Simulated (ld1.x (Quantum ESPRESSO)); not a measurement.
# Pseudopotential generation for iron: TM, PBE

Do these settings give a usable potential? It is generated, then checked for transferability, scattering, ghosts and hardness.

The numbers are computed with ld1.x (Quantum ESPRESSO) 7.5 (PBE, scalar-relativistic, spin-unpolarised reference atom).

### 1 Settings

The settings as typed:

* element: iron (Fe, Z = 26)
* type: norm-conserving Troullier–Martins (Kleinman–Bylander form)
* frozen core: [Ar]
* valence charge: 8
* reference configuration: 3d6 4s2 4p0
* partial waves: 4s (bound): rc 2.05 bohr; 3d (bound): rc 1.70 bohr; 4p (bound, empty): rc 2.70 bohr
* local potential: the p channel
* core correction: not asked for

The nodes and maxima of the atom's own shells, from an earlier all-electron run, set the scale for the radii.

All-electron outer shells of the reference configuration (PBE, scalar-relativistic, ld1.x):

```csv
shell,level (eV),outermost node (bohr),outermost maximum (bohr)
3s,-94.02,0.33,0.70
3p,-60.04,0.30,0.72
3d,-7.50,–,0.71
4s,-5.29,1.00,2.41
4p,-1.33,1.10,3.33
```

### 2 Generating the potential

Contents of Fe.in:

```
 &input
   title='Fe', zed=26., rel=1, dft='PBE', iswitch=3,
   config='[Ar] 3d6 4s2 4p0',
   nld=3, rlderiv=2.95, eminld=-3.0, emaxld=5.0, deld=0.02
 /
 &inputp
   pseudotype=2, tm=.true., lloc=1,
   nlcc=.false.,
   file_pseudopw='Fe.UPF', file_wfcaegen='ae.wfc', file_wfcncgen='nc.wfc', file_beta='beta', file_chi='chi'
 /
3
4S  1  0   2.00   0.00  2.05  2.05  0.0
3D  3  2   6.00   0.00  1.70  1.70  0.0
4P  2  1   0.00   0.00  2.70  2.70  0.0
 &test
   configts(1)='3d6 4s2 4p0'
 /
```

Started as:

```sh
$ ld1.x < Fe.in > Fe.out
```

What the program wrote to Fe.out (without the banner and most projector matrices):

```text
     Program LD1 v.7.5
     --------------------------- All-electron run ----------------------------

     Fe
     scalar relativistic calculation

     atomic number is 26.00
     dft =PBE   lsd =0 sic =0 latt =0  beta=0.20 tr2=1.0E-14
     Exchange-correlation= PBE
                           (   1   4   3   4   0   0   0)
     mesh =1191 r(mesh) = 101.18024 a.u. xmin = -7.00 dx = 0.01250
     1 Ry =  13.60569312 eV, c = 137.03599908

     n l     nl                  e(Ry)          e(Ha)          e(eV)
     1 0     1S 1( 2.00)      -514.4115      -257.2057     -6998.9247
     2 0     2S 1( 2.00)       -60.2488       -30.1244      -819.7264
     2 1     2P 1( 6.00)       -51.3354       -25.6677      -698.4539
     3 0     3S 1( 2.00)        -6.9102        -3.4551       -94.0175
     3 1     3P 1( 6.00)        -4.4131        -2.2065       -60.0427
     3 2     3D 1( 6.00)        -0.5516        -0.2758        -7.5048
     4 0     4S 1( 2.00)        -0.3889        -0.1945        -5.2918
     4 1     4P 1( 0.00)        -0.0974        -0.0487        -1.3253

     final scf error:  5.6E-15 reached in  30 iterations

     Etot =   -2544.902313 Ry,   -1272.451157 Ha,  -34625.159902 eV

     Ekin =    2575.339029 Ry,    1287.669514 Ha,   35039.272513 eV
     Encl =   -6085.383349 Ry,   -3042.691675 Ha,  -82795.858387 eV
     Eh   =    1076.231767 Ry,     538.115884 Ha,   14642.879154 eV
     Exc  =    -111.089760 Ry,     -55.544880 Ha,   -1511.453182 eV

     normalization and overlap integrals

     s(1S/1S) =  1.000000  <r> =   0.0585  <r2> =    0.0046  r(max) =   0.0385
     s(2S/2S) =  1.000000  <r> =   0.2669  <r2> =    0.0841  r(max) =   0.2213
     s(2P/2P) =  1.000000  <r> =   0.2355  <r2> =    0.0682  r(max) =   0.1790
     s(3S/3S) =  1.000000  <r> =   0.8106  <r2> =    0.7587  r(max) =   0.6990
     s(3P/3P) =  1.000000  <r> =   0.8577  <r2> =    0.8683  r(max) =   0.7167
     s(3D/3D) =  1.000000  <r> =   1.1409  <r2> =    1.7649  r(max) =   0.7078
     s(4S/4S) =  1.000000  <r> =   2.9886  <r2> =   10.4166  r(max) =   2.4095
     s(4P/4P) =  1.000000  <r> =   4.4716  <r2> =   24.1571  r(max) =   3.3348

     ------------------------ End of All-electron run ------------------------

     --------------------- Generating NC pseudopotential ---------------------

      Generating local pot.: lloc=1, matching radius rcloc =   2.7000

      Wfc   4S  rcut= 2.048  Using Troullier-Martins method

      Wfc   3D  rcut= 1.719  Using Troullier-Martins method

     ------------------- End of pseudopotential generation -------------------

     [... the all-electron block is printed once more ...]


     Computing logarithmic derivative in   2.96143
     Computing logarithmic derivative in   2.96143
     Computing the partial wave expansion
     R is outside the sphere for l=    0 j= 0.00
       no projector for channel:   1
     R is outside the sphere for l=    2 j= 0.00

     ---------------------- Testing the pseudopotential ----------------------

     Fe
     scalar relativistic calculation

     atomic number is 26.00   valence charge is  8.00
     dft =PBE   lsd =0 sic =0 latt =0  beta=0.20 tr2=1.0E-14
     mesh =1191 r(mesh) = 101.18024 xmin = -7.00 dx = 0.01250

     n l     nl             e AE (Ry)        e PS (Ry)    De AE-PS (Ry)
     3 2     3D   1( 6.00)       -0.55159       -0.55159        0.00000
     1 0     4S   1( 2.00)       -0.38894       -0.38894        0.00000
     2 1     4P   1( 0.00)       -0.09741       -0.09741       -0.00000

     eps = 5.6E-15  iter = 15

     Etot =   -2544.902313 Ry,   -1272.451157 Ha,  -34625.159902 eV
     Etotps =   -40.338321 Ry,     -20.169160 Ha,    -548.830810 eV

     Ekin =      61.960060 Ry,      30.980030 Ha,     843.009558 eV
     Encl =     -70.207967 Ry,     -35.103983 Ha,    -955.228050 eV
     Ehrt =      38.553126 Ry,      19.276563 Ha,     524.542004 eV
     Ecxc =      -7.885902 Ry,      -3.942951 Ha,    -107.293162 eV
     Epseu=     -62.757638 Ry,     -31.378819 Ha,    -853.861160 eV

     ---------------------- End of pseudopotential test ----------------------
```

Wall time 1.4 s (1 thread of Neoverse-V1, shared host). This counts the later configuration tests of the new file too.

Partial waves on a coarse radial grid (AE all-electron, PS pseudo):

| r (bohr) | 4s AE | 4s PS |
| --- | --- | --- |
| 0.135 | 0.1337 | 0.0163 |
| 0.270 | 0.0806 | 0.0337 |
| 0.405 | -0.1370 | 0.0533 |
| 0.540 | -0.2591 | 0.0764 |
| 0.675 | -0.2582 | 0.1043 |
| 0.810 | -0.1762 | 0.1384 |
| 0.945 | -0.0562 | 0.1799 |
| 1.080 | 0.0730 | 0.2293 |
| 1.215 | 0.1953 | 0.2860 |
| 1.350 | 0.3031 | 0.3480 |
| 1.485 | 0.3937 | 0.4117 |
| 1.620 | 0.4670 | 0.4722 |
| 1.755 | 0.5240 | 0.5249 |
| 1.890 | 0.5666 | 0.5667 |
| 2.025 | 0.5967 | 0.5967 |
| 2.160 | 0.6159 | 0.6159 |
| 2.295 | 0.6260 | 0.6260 |
| 2.430 | 0.6285 | 0.6285 |
| 2.565 | 0.6246 | 0.6246 |
| 2.700 | 0.6155 | 0.6155 |
| 2.835 | 0.6022 | 0.6022 |
| 2.970 | 0.5855 | 0.5855 |
| 3.105 | 0.5663 | 0.5663 |
| 3.240 | 0.5452 | 0.5452 |
| 3.375 | 0.5228 | 0.5228 |
| 3.510 | 0.4995 | 0.4995 |

### 3 Transferability test

Contents of Fe.test.in:

```
 &input
   title='Fe', zed=26., rel=1, dft='PBE', iswitch=2,
   config='[Ar] 3d6 4s2 4p0'
 /
 &test
   file_pseudo='Fe.UPF', nconf=8,
   configts(1)='3d6 4s2 4p0',
   configts(2)='3d6 4s1 4p0',
   configts(3)='3d6 4s0 4p0',
   configts(4)='3d5 4s0 4p0',
   configts(5)='3d6 4s1 4p1',
   configts(6)='3d6.5 4s1.5 4p0',
   configts(7)='3d7 4s0 4p0',
   configts(8)='3d6 4s1.5 4p0'
 /
```

Started as:

```sh
$ ld1.x < Fe.test.in > Fe.test.out
```

Fe.test.out, the pseudopotential blocks, each with the warnings that came before it:

```text
     ---------------------- Testing the pseudopotential ----------------------

     Fe
     scalar relativistic calculation

     atomic number is 26.00   valence charge is  8.00
     dft =PBE   lsd =0 sic =0 latt =0  beta=0.20 tr2=1.0E-14
     mesh =1191 r(mesh) = 101.18024 xmin = -7.00 dx = 0.01250

     n l     nl             e AE (Ry)        e PS (Ry)    De AE-PS (Ry)
     3 2     3D   1( 6.00)       -0.55159       -0.55159        0.00000
     1 0     4S   1( 2.00)       -0.38894       -0.38894        0.00000
     2 1     4P   1( 0.00)       -0.09741       -0.09741       -0.00000

     eps = 7.3E-15  iter = 10

     Etot =   -2544.902313 Ry,   -1272.451157 Ha,  -34625.159902 eV
     Etotps =   -40.338321 Ry,     -20.169160 Ha,    -548.830810 eV

     Ekin =      61.960060 Ry,      30.980030 Ha,     843.009557 eV
     Encl =     -70.207967 Ry,     -35.103983 Ha,    -955.228050 eV
     Ehrt =      38.553126 Ry,      19.276563 Ha,     524.542004 eV
     Ecxc =      -7.885902 Ry,      -3.942951 Ha,    -107.293162 eV
     Epseu=     -62.757638 Ry,     -31.378819 Ha,    -853.861160 eV

     ---------------------- End of pseudopotential test ----------------------

     ---------------------- Testing the pseudopotential ----------------------

     Fe
     [...]
     n l     nl             e AE (Ry)        e PS (Ry)    De AE-PS (Ry)
     3 2     3D   1( 6.00)       -1.17273       -1.18078        0.00805  !
     1 0     4S   1( 1.00)       -0.90612       -0.90673        0.00061
     2 1     4P   1( 0.00)       -0.53939       -0.54136        0.00197

     eps = 5.4E-15  iter = 41

     Etot =   -2544.260749 Ry,   -1272.130374 Ha,  -34616.430970 eV
     Etotps =   -39.695564 Ry,     -19.847782 Ha,    -540.085666 eV
     dEtot_ae =       0.641565 Ry
     dEtot_ps =       0.642756 Ry,   Delta E=      -0.001192 Ry

     [...]
     ---------------------- End of pseudopotential test ----------------------

     Warning: n=1, l=0 expected 0 nodes, found 1
     ---------------------- Testing the pseudopotential ----------------------

     Fe
     [...]
     n l     nl             e AE (Ry)        e PS (Ry)    De AE-PS (Ry)
     3 2     3D   1( 6.00)       -1.89018       -1.88225       -0.00793  !
     1 0     4S   1( 0.00)       -1.48462       -1.51076        0.02613  !
     2 1     4P   1( 0.00)       -1.05088       -1.04290       -0.00798  !

     eps = 9.2E-15  iter =  8

     Etot =   -2543.069838 Ry,   -1271.534919 Ha,  -34600.227810 eV
     Etotps =   -38.512022 Ry,     -19.256011 Ha,    -523.982757 eV
     dEtot_ae =       1.832475 Ry
     dEtot_ps =       1.826298 Ry,   Delta E=       0.006177 Ry

     [...]
     ---------------------- End of pseudopotential test ----------------------

     Warning: n=3, l=2 expected 0 nodes, found 1
     ---------------------- Testing the pseudopotential ----------------------

     Fe
     [...]
     n l     nl             e AE (Ry)        e PS (Ry)    De AE-PS (Ry)
     3 2     3D   1( 5.00)       -3.17627       -3.22102        0.04474  !
     1 0     4S   1( 0.00)       -2.30054       -2.71566        0.41512  !
     2 1     4P   1( 0.00)       -1.77381       -1.76020       -0.01361  !

     eps = 9.2E-15  iter =  8

     Etot =   -2540.554477 Ry,   -1270.277238 Ha,  -34566.004573 eV
     Etotps =   -35.978105 Ry,     -17.989053 Ha,    -489.507058 eV
     dEtot_ae =       4.347837 Ry
     dEtot_ps =       4.360215 Ry,   Delta E=      -0.012379 Ry

     [...]
     ---------------------- End of pseudopotential test ----------------------

     ---------------------- Testing the pseudopotential ----------------------

     Fe
     [...]
     n l     nl             e AE (Ry)        e PS (Ry)    De AE-PS (Ry)
     3 2     3D   1( 6.00)       -0.67538       -0.67995        0.00456
     1 0     4S   1( 1.00)       -0.46745       -0.46759        0.00015
     2 1     4P   1( 1.00)       -0.15585       -0.15623        0.00038

     eps = 7.2E-15  iter = 23

     Etot =   -2544.600603 Ry,   -1272.300302 Ha,  -34621.054926 eV
     Etotps =   -40.036500 Ry,     -20.018250 Ha,    -544.724329 eV
     dEtot_ae =       0.301710 Ry
     dEtot_ps =       0.301821 Ry,   Delta E=      -0.000111 Ry

     [...]
     ---------------------- End of pseudopotential test ----------------------

     ---------------------- Testing the pseudopotential ----------------------

     Fe
     [...]
     n l     nl             e AE (Ry)        e PS (Ry)    De AE-PS (Ry)
     3 2     3D   1( 6.50)       -0.40285       -0.37540       -0.02745  !
     1 0     4S   1( 1.50)       -0.34832       -0.34509       -0.00324
     2 1     4P   1( 0.00)       -0.07918       -0.07949        0.00031

     eps = 1.6E-15  iter = 17

     Etot =   -2544.955774 Ry,   -1272.477887 Ha,  -34625.887277 eV
     Etotps =   -40.384999 Ry,     -20.192499 Ha,    -549.465899 eV
     dEtot_ae =      -0.053461 Ry
     dEtot_ps =      -0.046678 Ry,   Delta E=      -0.006783 Ry

     [...]
     ---------------------- End of pseudopotential test ----------------------

     ---------------------- Testing the pseudopotential ----------------------

     Fe
     [...]
     n l     nl             e AE (Ry)        e PS (Ry)    De AE-PS (Ry)
     3 2     3D   1( 7.00)       -0.84460       -0.80908       -0.03552  !
     1 0     4S   1( 0.00)       -0.79203       -0.79100       -0.00102
     2 1     4P   1( 0.00)       -0.46057       -0.46382        0.00325

     eps = 3.9E-16  iter =  9

     Etot =   -2544.414572 Ry,   -1272.207286 Ha,  -34618.523850 eV
     Etotps =   -39.830965 Ry,     -19.915483 Ha,    -541.927891 eV
     dEtot_ae =       0.487741 Ry
     dEtot_ps =       0.507355 Ry,   Delta E=      -0.019614 Ry

     [...]
     ---------------------- End of pseudopotential test ----------------------

     ---------------------- Testing the pseudopotential ----------------------

     Fe
     [...]
     n l     nl             e AE (Ry)        e PS (Ry)    De AE-PS (Ry)
     3 2     3D   1( 6.00)       -0.84863       -0.85419        0.00556  !
     1 0     4S   1( 1.50)       -0.63870       -0.64023        0.00153
     2 1     4P   1( 0.00)       -0.30701       -0.30824        0.00123

     eps = 9.4E-15  iter = 19

     Etot =   -2544.646255 Ry,   -1272.323128 Ha,  -34621.676053 eV
     Etotps =   -40.081808 Ry,     -20.040904 Ha,    -545.340778 eV
     dEtot_ae =       0.256058 Ry
     dEtot_ps =       0.256513 Ry,   Delta E=      -0.000454 Ry

     [...]
     ---------------------- End of pseudopotential test ----------------------
```

Excitation and ionisation energies from 3d6 4s2 4p0, with the error of the potential. A star marks tests that logged a warning.

```tsv
valence configuration	charge	ΔE all-electron (eV)	error AE − PS (meV)
3d6 4s1 4p0	+1	8.729	-16
3d6 4s0 4p0 *	+2	24.932	+84
3d5 4s0 4p0 *	+3	59.155	-168
3d6 4s1 4p1	0	4.105	-1.5
3d6.5 4s1.5 4p0	0	-0.727	-92
3d7 4s0 4p0	+1	6.636	-267
3d6 4s1.5 4p0	+0.5	3.484	-6.2
```

### 4 Logarithmic derivatives

Taken from the files of the generation run. The phase is arctan(r·u′/u) with u = r·R, unwrapped, with energies in Ry. A pole is an energy at which the radial function vanishes at the test radius. The pseudo phase is shifted by a multiple of π to meet the all-electron one at the reference energy. Levels narrower than the energy grid can be missing from the poles. The last column is the largest difference on the grid between −1 and +1 Ry.

| channel | radius (bohr) | reference (Ry) | poles AE | poles PS | window around the reference with phases within 0.05 rad (Ry) | largest difference near zero (rad) |
| --- | --- | --- | --- | --- | --- | --- |
| s | 2.96 | -0.39 | 0.73 | -1.16, 0.95 | -0.7 to 1.2 | 0.087 |
| p | 2.96 | -0.10 | 1.57 | 1.50 | below 2.6 | 0.007 |
| d | 2.96 | -0.55 | -0.48, 3.08 | -0.48, 4.14 | below 0.3 | 0.240 |

Phases (rad) along the scan:

| E (Ry) | d AE | d PS | s AE | s PS |
| --- | --- | --- | --- | --- |
| -3.00 | 1.380 | 1.381 | 1.346 | 4.483 |
| -2.52 | 1.363 | 1.364 | 1.317 | 4.450 |
| -2.04 | 1.340 | 1.342 | 1.272 | 4.396 |
| -1.56 | 1.307 | 1.310 | 1.192 | 4.277 |
| -1.08 | 1.242 | 1.248 | 1.004 | 1.231 |
| -0.60 | -0.065 | -0.046 | 0.207 | 0.239 |
| -0.12 | -1.873 | -1.853 | -1.151 | -1.137 |
| 0.36 | -2.059 | -2.001 | -1.470 | -1.441 |
| 0.84 | -2.502 | -2.262 | -1.593 | -1.554 |
| 1.32 | -3.728 | -3.003 | -1.674 | -1.619 |
| 1.80 | -4.365 | -4.011 | -1.753 | -1.670 |
| 2.28 | -4.566 | -4.389 | -1.861 | -1.719 |
| 2.76 | -4.666 | -4.541 | -2.081 | -1.776 |
| 3.24 | -4.733 | -4.623 | -2.808 | -1.856 |
| 3.72 | -4.792 | -4.676 | -4.008 | -1.995 |
| 4.20 | -4.857 | -4.717 | -4.386 | -2.312 |
| 4.68 | -4.955 | -4.753 | -4.524 | -3.186 |

### 5 Cutoff and ghost test in a Bessel basis

A separate test, outside the generator: the pseudo-atom's Hamiltonian at the reference potential is diagonalised in spherical Bessel functions j_l(qr) that vanish at 20 bohr, with q² up to the cutoff.

All-electron valence levels (Ry): 4s -0.3889, 3d -0.5516, 4p -0.0974. The lowest levels of each channel (Ry) by cutoff; the last column sums, over occupied levels, occupation times the distance from the level at 400 Ry. A positive value at high cutoff is not a bound level.

| cutoff (Ry) | s #1 | s #2 | d #1 | p #1 | f #1 | Σ f·Δε (mRy) |
| --- | --- | --- | --- | --- | --- | --- |
| 8 | -0.8351 | -0.3845 | 0.0583 | -0.0970 | 0.1111 | 3668.2 |
| 15 | -0.9439 | -0.3865 | 0.0582 | -0.0974 | 0.1111 | 3663.8 |
| 21 | -1.1070 | -0.3886 | 0.0580 | -0.0974 | 0.1111 | 3658.3 |
| 35 | -1.1637 | -0.3889 | 0.0545 | -0.0974 | 0.1111 | 3636.5 |
| 45 | -1.1768 | -0.3889 | -0.1785 | -0.0974 | 0.1111 | 2238.8 |
| 60 | -1.1792 | -0.3889 | -0.4910 | -0.0974 | 0.1111 | 363.5 |
| 80 | -1.1802 | -0.3889 | -0.5475 | -0.0974 | 0.1111 | 24.3 |
| 90 | -1.1803 | -0.3889 | -0.5509 | -0.0974 | 0.1111 | 4.0 |
| 110 | -1.1803 | -0.3889 | -0.5513 | -0.0974 | 0.1111 | 1.9 |
| 140 | -1.1804 | -0.3889 | -0.5514 | -0.0974 | 0.1111 | 1.0 |
| 160 | -1.1804 | -0.3889 | -0.5515 | -0.0974 | 0.1111 | 0.4 |
| 200 | -1.1804 | -0.3889 | -0.5516 | -0.0974 | 0.1111 | 0.0 |
| 400 | -1.1804 | -0.3889 | -0.5516 | -0.0974 | 0.1111 | 0.0 |

The sum stays within 10 mRy from 90 Ry and within 1 mRy from 160 Ry. The sum leaves out empty levels, which can need more. Ghost test: ghost state, bound below the all-electron valence or empty levels of the same l: s at -16.1 eV.

### 6 Results

```
                                                quantity                      value
               cutoffs for 10 and 1 mRy, occupied levels           90 Ry and 160 Ry
                                            bound ghosts             s at -16.06 eV
                            largest test error (AE − PS)  -267 meV, for 3d7 4s0 4p0
largest phase difference near zero energy, channels read                  0.240 rad
```

In words: It has a bound ghost (s), a state that the atom doesn't have, and that rules the file out. By total energies transferability is poor: the largest error is 267 meV on 6.6 eV, for 3d7 4s0 4p0. The potential is hard: the looser tolerance needs 90 Ry. The slowest occupied level is 3d: taken alone it needs 90 Ry to come within 1 mRy, against 18 Ry for 4s. Near zero energy the largest phase difference among the channels read is 0.24 rad, in the d channel. The pseudo curves have a pole with no partner nearby in the atom's: s at -1.16 Ry. These are tests on the free atom; a crystal test is still owed.
